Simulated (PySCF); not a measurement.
# MP2/3-21G run of GaH2Br (SMILES [GaH2][Br])

What is the vertical ionisation energy of GaH2Br at MP2/3-21G? Input form: a Python script.

The results are computed with PySCF 2.14.0.

### Step 1. Starting point

GaH2Br: 4 atoms, total charge 0, spin state singlet. SMILES: `[GaH2][Br]`. Geometry: relaxed at PBE0-D4/def2-TZVP.

Bond lengths: Ga1–Br2 2.294 Å, Ga1–H3 1.557 Å, Ga1–H4 1.557 Å. Angles: Br2–Ga1–H3 115.4°, Br2–Ga1–H4 115.4°, H3–Ga1–H4 129.2°.

### Step 2. A single-point energy at MP2/3-21G

input.py reads:

```python
from pyscf import gto, scf, mp

molecule = gto.M(
    atom='''
Ga    -0.204200     0.020100    -0.098100
Br     1.883000    -0.317000     0.792600
H     -1.324000    -0.909600     0.453800
H     -0.299300     1.146100    -1.168600
''',
    max_memory=1860,
    verbose=3,
    basis='3-21g',
)

mf = scf.RHF(molecule)
mf.conv_tol = 1e-10
mf.kernel()
if not mf.converged:
    mf = mf.newton().run(mf.mo_coeff, mf.mo_occ)

pt = mp.MP2(mf, frozen=18).run()
etot = pt.e_tot
print('Final energy', etot)
```

The run is started by

```bash
OMP_NUM_THREADS=1 python input.py
```

The log of the run:

```text
converged SCF energy = -4475.07409677088
E(RMP2) = -4475.14506870986  E_corr = -0.0709719389804769
E(SCS-RMP2) = -4475.14922480272  E_corr = -0.0751280318414636
Final energy -4475.14506870986
```

It took 0.95 s on 1 thread of Arm Neoverse V1, shared host; peak memory 0.12 GiB.

### Step 3. The doublet cation at the same level

geometry.xyz reads:

```xyz
4
BrGaH2
Ga    -0.204200     0.020100    -0.098100
Br     1.883000    -0.317000     0.792600
H     -1.324000    -0.909600     0.453800
H     -0.299300     1.146100    -1.168600
```

calc.py reads:

```python
from pyscf import gto, mp

mol = gto.Mole()
mol.atom = 'geometry.xyz'
mol.charge = 1
mol.verbose = 3
mol.max_memory = 1860
mol.basis = '3-21g'
mol.spin = 1
mol.build()

mf = mol.UHF()
mf.conv_tol = 1e-10
mf.kernel()
if not mf.converged:
    mf = mf.newton().run(mf.mo_coeff, mf.mo_occ)

pt = mp.MP2(mf, frozen=18).run()
e_final = pt.e_tot
print(f'total energy: {e_final:.8f} hartree')
```

The run is started by

```bash
OMP_NUM_THREADS=1 python calc.py
```

The log of the run:

```text
converged SCF energy = -4474.72090696797  <S^2> = 0.75365531  2S+1 = 2.003652
E(UMP2) = -4474.78209584399  E_corr = -0.0611888760254868
E(SCS-UMP2) = -4474.78676597794  E_corr = -0.0658590099703586
total energy: -4474.78209584 hartree
```

Run time: 1.1 s. Hardware: 1 thread of Arm Neoverse V1, shared host; peak memory 0.13 GiB.

### Step 4. Results

Level: MP2/3-21G, 18 core orbitals frozen.

| quantity | value |
| --- | --- |
| singlet GaH2Br: total energy | -4475.14507 Eh |
| singlet GaH2Br: dipole moment (Hartree–Fock density) | 2.68 D |
| singlet GaH2Br: HOMO energy (Hartree–Fock orbitals) | -10.63 eV |
| singlet GaH2Br: LUMO energy (Hartree–Fock orbitals) | 0.79 eV |
| singlet GaH2Br: HOMO–LUMO gap (Hartree–Fock orbitals) | 11.41 eV |
| singlet GaH2Br: correlation energy (18 core orbitals frozen) | -71.0 mEh |
| doublet cation: total energy | -4474.78210 Eh |
| doublet cation: HOMO energy (Hartree–Fock orbitals) (highest over α and β) | -17.73 eV |
| doublet cation: LUMO energy (Hartree–Fock orbitals) (lowest over α and β) | -8.60 eV |
| doublet cation: correlation energy (18 core orbitals frozen) | -61.2 mEh |
| doublet cation: ⟨S²⟩ of the reference determinant | 0.754 |
| vertical ionisation energy (to the doublet cation) | 9.877 eV |

Removing an electron at fixed nuclei costs 9.88 eV (228 kcal/mol). Mulliken charges (singlet GaH2Br) of the mean-field density run from -0.40 on Br2 to +0.77 on Ga1. Mulliken charges (doublet cation) of the mean-field density run from -0.06 on H3 to +0.81 on Ga1; they depend strongly on the basis.
